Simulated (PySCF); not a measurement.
# C7H12O2: magnetic properties

Aim: compute the magnetic properties of C7H12O2 (`CO[C@@H]1C=C[C@@H](O)CC1`).

Computed with PySCF 2.14.0 and routines of our own; the level stands in each step. Atoms count from 0.

## 1. The starting structure

21 atoms, charge 0, multiplicity 1; geometry from: GFN2-xTB.

## 2. Magnetic properties: GIAO B3LYP/pcSseg-1

The job: settings as JSON, then the geometry in Å.

```
{"job": {"kind": "mag", "xc": "B3LYP", "basis": "pcSseg-1", "isotopologues": 0}, "charge": 0, "multiplicity": 1}
C     -3.101433    -0.265515    -0.348901
O     -2.002252    -0.804357     0.337156
C     -0.737941    -0.497239    -0.223308
C      0.260248    -1.413219     0.426790
C      1.470166    -1.039346     0.804620
C      2.014736     0.352068     0.622584
O      3.376685     0.335842     0.244603
C      1.150985     1.136742    -0.370211
C     -0.326136     0.968757    -0.034316
H     -3.160583     0.823440    -0.243871
H     -3.065890    -0.517240    -1.416727
H     -3.987604    -0.714027     0.096862
H     -0.769002    -0.724472    -1.307862
H     -0.093137    -2.420827     0.585837
H      2.151122    -1.739680     1.267480
H      2.014184     0.861638     1.595424
H      3.456889    -0.137119    -0.591738
H      1.432483     2.190749    -0.347656
H      1.340573     0.757461    -1.379248
H     -0.927672     1.618472    -0.672769
H     -0.505345     1.244815     1.006603
```

Level: GIAO B3LYP/pcSseg-1 magnetisability, rotational g tensor and spin-rotation constants, non-relativistic, gas phase.

The run is started by

```bash
> OMP_NUM_THREADS=1 python excited_run.py task.json out
```

One launch serves the whole session: the jobs run in the order shown.

Output:

```text
coarse grid: 17216 points
cycle   1  E = -424.0921759719  dE =  1.232e+00  |g| = 8.985e-01  |ddm| = 4.073e+00
cycle   2  E = -423.9222155046  dE =  1.700e-01  |g| = 1.332e+00  |ddm| = 2.094e+00
cycle   3  E = -424.2410478634  dE = -3.188e-01  |g| = 1.422e-01  |ddm| = 1.426e+00
cycle   4  E = -424.2446101349  dE = -3.562e-03  |g| = 5.468e-02  |ddm| = 1.532e-01
cycle   5  E = -424.2452702453  dE = -6.601e-04  |g| = 1.082e-02  |ddm| = 5.579e-02
cycle   6  E = -424.2452859341  dE = -1.569e-05  |g| = 6.380e-03  |ddm| = 1.482e-02
cycle   7  E = -424.2452954267  dE = -9.493e-06  |g| = 1.001e-03  |ddm| = 6.308e-03
final grid: 165336 points
cycle   8  E = -424.3405897252  dE = -5.902e-05  |g| = 8.090e-03  |ddm| = 3.945e-02
cycle   9  E = -424.3405752777  dE =  1.445e-05  |g| = 1.166e-02  |ddm| = 1.563e-02
cycle  10  E = -424.3406045156  dE = -2.924e-05  |g| = 1.352e-03  |ddm| = 9.871e-03
cycle  11  E = -424.3406048720  dE = -3.564e-07  |g| = 2.606e-04  |ddm| = 1.419e-03
cycle  12  E = -424.3406048844  dE = -1.241e-08  |g| = 9.185e-05  |ddm| = 3.178e-04
cycle  13  E = -424.3406048860  dE = -1.546e-09  |g| = 4.765e-05  |ddm| = 1.172e-04
cycle  14  E = -424.3406048865  dE = -5.425e-10  |g| = 8.255e-06  |ddm| = 4.367e-05
converged SCF energy = -424.3406048865

Magnetisability tensor (1e-30 J/T^2)
    -1434.78       25.79       14.08
       25.79    -1292.28       -3.40
       14.08       -3.40    -1365.40
isotropic -1364.15   principal values   -1442.03  -1362.68  -1287.74
isotropic susceptibility -82.151 1e-6 cm^3/mol

Inertial axes            a          b          c
rot. const./GHz      4.2560     0.9250     0.8011
chi total           -85.652    -78.523    -82.278
chi diamagnetic    -419.954  -1416.374  -1623.213
chi paramagnetic    334.302   1337.851   1540.936
quadrupole/D A       -5.422      1.922      3.500
g nuclear            0.6462     0.5716     0.5725
g electronic        -0.6684    -0.5814    -0.5799
g total             -0.0223    -0.0098    -0.0074

Spin-rotation constants (kHz, H = +C I.J)
atom  isotope        aa         bb         cc
  9     1H       -0.416      0.019     -0.061
 10     1H       -0.411     -0.107      0.037
 11     1H        0.015     -0.068     -0.066
 12     1H       -0.407     -0.098      0.040
 13     1H       -0.298      0.067     -0.094
 14     1H       -0.179      0.041     -0.094
 15     1H       -0.449     -0.087      0.046
 16     1H       -0.555     -0.127      0.007
 17     1H       -0.383      0.012     -0.082
 18     1H       -0.510     -0.107      0.026
 19     1H       -0.310     -0.005     -0.081
 20     1H       -0.494     -0.105      0.026
  0    13C*       0.788      0.204      0.179
  1    17O*      -0.485     -0.086     -0.063
  2    13C*       0.962      0.262      0.190
  3    13C*       1.415      0.467      0.145
  4    13C*       1.447      0.455      0.147
  5    13C*       0.933      0.232      0.186
  6    17O*      -0.491     -0.116     -0.078
  7    13C*       0.755      0.170      0.144
  8    13C*       0.793      0.161      0.122
* in the singly substituted isotopologue
```

It took 46 s on 1 thread of Arm Neoverse V1, shared host; peak memory 1.1 GiB.

In short:

```tsv
quantity	value
magnetisability	-1364·10⁻³⁰ J/T²
molar susceptibility	-82.2·10⁻⁶ cm³/mol
rotational g (a, b, c)	-0.0223, -0.0098, -0.0074
```

## 3. Magnetic properties: GIAO HCTH407/6-31G in chloroform

The job, as its differences from that of step 2:

```diff
@@ -1,2 +1,2 @@
-{"job": {"kind": "mag", "xc": "B3LYP", "basis": "pcSseg-1", "isotopologues": 0}, "charge": 0, "multiplicity": 1}
+{"job": {"kind": "mag", "xc": "HCTH407", "basis": "6-31G", "solvent": "chloroform", "scf": {"aux": "def2-universal-jkfit"}}, "charge": 0, "multiplicity": 1}
 C     -3.101433    -0.265515    -0.348901
```

Level: GIAO HCTH407/6-31G magnetisability, non-relativistic, IEF-PCM chloroform.

Output:

```text
final grid: 165336 points
cycle   1  E = -424.0162858747  dE =  1.109e+00  |g| = 9.544e-01  |ddm| = 4.281e+00
cycle   2  E = -423.6624083945  dE =  3.539e-01  |g| = 1.635e+00  |ddm| = 3.223e+00
cycle   3  E = -424.2040831949  dE = -5.417e-01  |g| = 1.905e-01  |ddm| = 2.306e+00
cycle   4  E = -424.2124526059  dE = -8.369e-03  |g| = 4.988e-02  |ddm| = 2.921e-01
cycle   5  E = -424.2130007443  dE = -5.481e-04  |g| = 1.739e-02  |ddm| = 6.895e-02
cycle   6  E = -424.2130669503  dE = -6.621e-05  |g| = 6.249e-03  |ddm| = 2.542e-02
cycle   7  E = -424.2130758193  dE = -8.869e-06  |g| = 2.586e-03  |ddm| = 8.779e-03
cycle   8  E = -424.2130776226  dE = -1.803e-06  |g| = 4.228e-04  |ddm| = 3.090e-03
cycle   9  E = -424.2130776577  dE = -3.510e-08  |g| = 1.482e-04  |ddm| = 5.643e-04
cycle  10  E = -424.2130776629  dE = -5.148e-09  |g| = 1.292e-05  |ddm| = 1.935e-04
cycle  11  E = -424.2130776629  dE = -4.002e-11  |g| = 6.268e-06  |ddm| = 3.146e-05
converged SCF energy = -424.2130776629

Magnetisability tensor (1e-30 J/T^2)
    -1423.52       26.80       18.55
       26.80    -1298.32       -2.55
       18.55       -2.55    -1370.57
isotropic -1364.14   principal values   -1434.47  -1365.13  -1292.81
isotropic susceptibility -82.150 1e-6 cm^3/mol

Inertial axes            a          b          c
rot. const./GHz      4.2560     0.9250     0.8011
chi total           -84.938    -78.896    -82.617
chi diamagnetic    -416.595  -1414.648  -1621.625
chi paramagnetic    331.657   1335.751   1539.008
quadrupole/D A       -7.349      2.769      4.580
```

Run time: 21 s. Hardware: 1 thread of Arm Neoverse V1, shared host; peak memory 0.82 GiB.

In short:

```tsv
quantity	value
magnetisability	-1364·10⁻³⁰ J/T²
molar susceptibility	-82.2·10⁻⁶ cm³/mol
```

## 4. Magnetic properties: GIAO wB97X-D/6-31G

The job, as its differences from that of step 3:

```diff
@@ -1,2 +1,2 @@
-{"job": {"kind": "mag", "xc": "HCTH407", "basis": "6-31G", "solvent": "chloroform", "scf": {"aux": "def2-universal-jkfit"}}, "charge": 0, "multiplicity": 1}
+{"job": {"kind": "mag", "xc": "wB97X-D", "basis": "6-31G", "scf": {"aux": "def2-universal-jfit", "max_cycle": 54}}, "charge": 0, "multiplicity": 1}
 C     -3.101433    -0.265515    -0.348901
```

Method: GIAO wB97X-D/6-31G magnetisability, rotational g tensor and spin-rotation constants, non-relativistic, gas phase.

Output:

```text
final grid: 165336 points
cycle   1  E = -423.9719732046  dE =  1.758e+00  |g| = 7.948e-01  |ddm| = 4.170e+00
cycle   2  E = -423.9606315498  dE =  1.134e-02  |g| = 8.991e-01  |ddm| = 1.660e+00
cycle   3  E = -424.1066669339  dE = -1.460e-01  |g| = 5.026e-02  |ddm| = 8.574e-01
cycle   4  E = -424.1072004177  dE = -5.335e-04  |g| = 2.950e-02  |ddm| = 9.104e-02
cycle   5  E = -424.1074130319  dE = -2.126e-04  |g| = 4.559e-03  |ddm| = 3.689e-02
cycle   6  E = -424.1074173885  dE = -4.357e-06  |g| = 2.161e-03  |ddm| = 8.235e-03
cycle   7  E = -424.1074185150  dE = -1.127e-06  |g| = 3.315e-04  |ddm| = 2.922e-03
cycle   8  E = -424.1074185563  dE = -4.131e-08  |g| = 1.106e-04  |ddm| = 7.452e-04
cycle   9  E = -424.1074185620  dE = -5.729e-09  |g| = 2.158e-05  |ddm| = 2.609e-04
cycle  10  E = -424.1074185624  dE = -3.055e-10  |g| = 6.095e-06  |ddm| = 6.311e-05
converged SCF energy = -424.1074185624

Magnetisability tensor (1e-30 J/T^2)
    -1468.48       26.23       24.48
       26.23    -1326.20       -6.69
       24.48       -6.69    -1410.35
isotropic -1401.68   principal values   -1482.08  -1401.49  -1321.46
isotropic susceptibility -84.411 1e-6 cm^3/mol

Inertial axes            a          b          c
rot. const./GHz      4.2560     0.9250     0.8011
chi total           -87.579    -80.479    -85.175
chi diamagnetic    -417.332  -1415.372  -1622.043
chi paramagnetic    329.753   1334.893   1536.868
quadrupole/D A       -7.162      2.935      4.226
g nuclear            0.6462     0.5716     0.5725
g electronic        -0.6593    -0.5801    -0.5784
g total             -0.0132    -0.0085    -0.0059

Spin-rotation constants (kHz, H = +C I.J)
atom  isotope        aa         bb         cc
  9     1H       -0.452      0.011     -0.066
 10     1H       -0.446     -0.112      0.028
 11     1H       -0.023     -0.073     -0.071
 12     1H       -0.437     -0.104      0.032
 13     1H       -0.305      0.059     -0.098
 14     1H       -0.196      0.033     -0.098
 15     1H       -0.469     -0.090      0.041
 16     1H       -0.612     -0.137      0.001
 17     1H       -0.417      0.003     -0.086
 18     1H       -0.537     -0.113      0.019
 19     1H       -0.349     -0.014     -0.086
 20     1H       -0.516     -0.108      0.020
  0    13C*       0.643      0.170      0.146
  1    17O*      -0.392     -0.077     -0.051
  2    13C*       0.773      0.223      0.160
  3    13C*       1.235      0.412      0.114
  4    13C*       1.252      0.400      0.115
  5    13C*       0.740      0.192      0.158
  6    17O*      -0.480     -0.104     -0.064
  7    13C*       0.596      0.135      0.116
  8    13C*       0.625      0.128      0.097
* in the singly substituted isotopologue
```

Wall time 22 s (1 thread of Arm Neoverse V1, shared host); peak memory 0.68 GiB.

The run ended normally, but its values are not to be used for the molecule: the fitting basis def2-universal-jfit is not made for Coulomb and exchange fitting here.

## 5. Outcome

| quantity | value |
| --- | --- |
| magnetisability (step 2, GIAO B3LYP/pcSseg-1) | -1364·10⁻³⁰ J/T² |
| molar susceptibility (step 2, GIAO B3LYP/pcSseg-1) | -82.2·10⁻⁶ cm³/mol |
| rotational g (a, b, c) (step 2, GIAO B3LYP/pcSseg-1) | -0.0223, -0.0098, -0.0074 |
| runs | 0 failed, 1 ended on unsound input |

In words: The values above hold for this geometry and these levels alone. Vibrational averaging and real surroundings are missing from these values.
